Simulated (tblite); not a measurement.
# C3H9BFP: the cost of one run

Computed with tblite 0.8.0 and PySCF 2.14.0, with density-fitted response routines of our own, on a single molecule in the gas phase. Atoms count from 0, in the outputs and in this text.

## (1) The molecule as given

15 atoms, charge 0, multiplicity 1; geometry from: force field or distance geometry start.

Bonds of the start (Å): C0–C1 1.52, C1–B2 1.57, B2–P3 1.89, C1–C4 1.33, C4–F5 1.37, C0–H6 1.11, C0–H7 1.11, C0–H8 1.12, B2–H9 1.19, B2–H10 1.20, P3–H11 1.43, P3–H12 1.40, P3–H13 1.39, C4–H14 1.09.

## (2) Geometry optimisation with GFN2-xTB

What the job is given:

```
{"job": {"kind": "relax", "xc": "GFN2-xTB", "basis": "xTB"}, "charge": 0, "multiplicity": 1}
C      2.013400    -0.698300     0.126000
C      0.689600     0.027100    -0.090600
B     -0.638000    -0.804500    -0.144200
P     -2.187200     0.239100     0.141000
C      0.675400     1.348500    -0.199800
F      1.818100     2.095700    -0.156800
H      1.860500    -1.794400     0.158600
H      2.772700    -0.389000    -0.618100
H      2.379800    -0.348900     1.123600
H     -0.728200    -1.245300    -1.248800
H     -0.569300    -1.723500     0.622300
H     -3.287100    -0.676100     0.236600
H     -2.399800     1.118300    -0.930300
H     -2.136000     0.984200     1.313100
H     -0.268300     1.875200    -0.354500
```

Launch:

```console
$ OMP_NUM_THREADS=1 python probes_run.py task.json out
```

The driver reads the jobs from task.json and runs them one after another.

**Question.** How long does this first job take on 1 thread of Arm Neoverse N1, shared host, and how much memory does it need?

About 1.2 s, with a peak of 0.18 GiB.
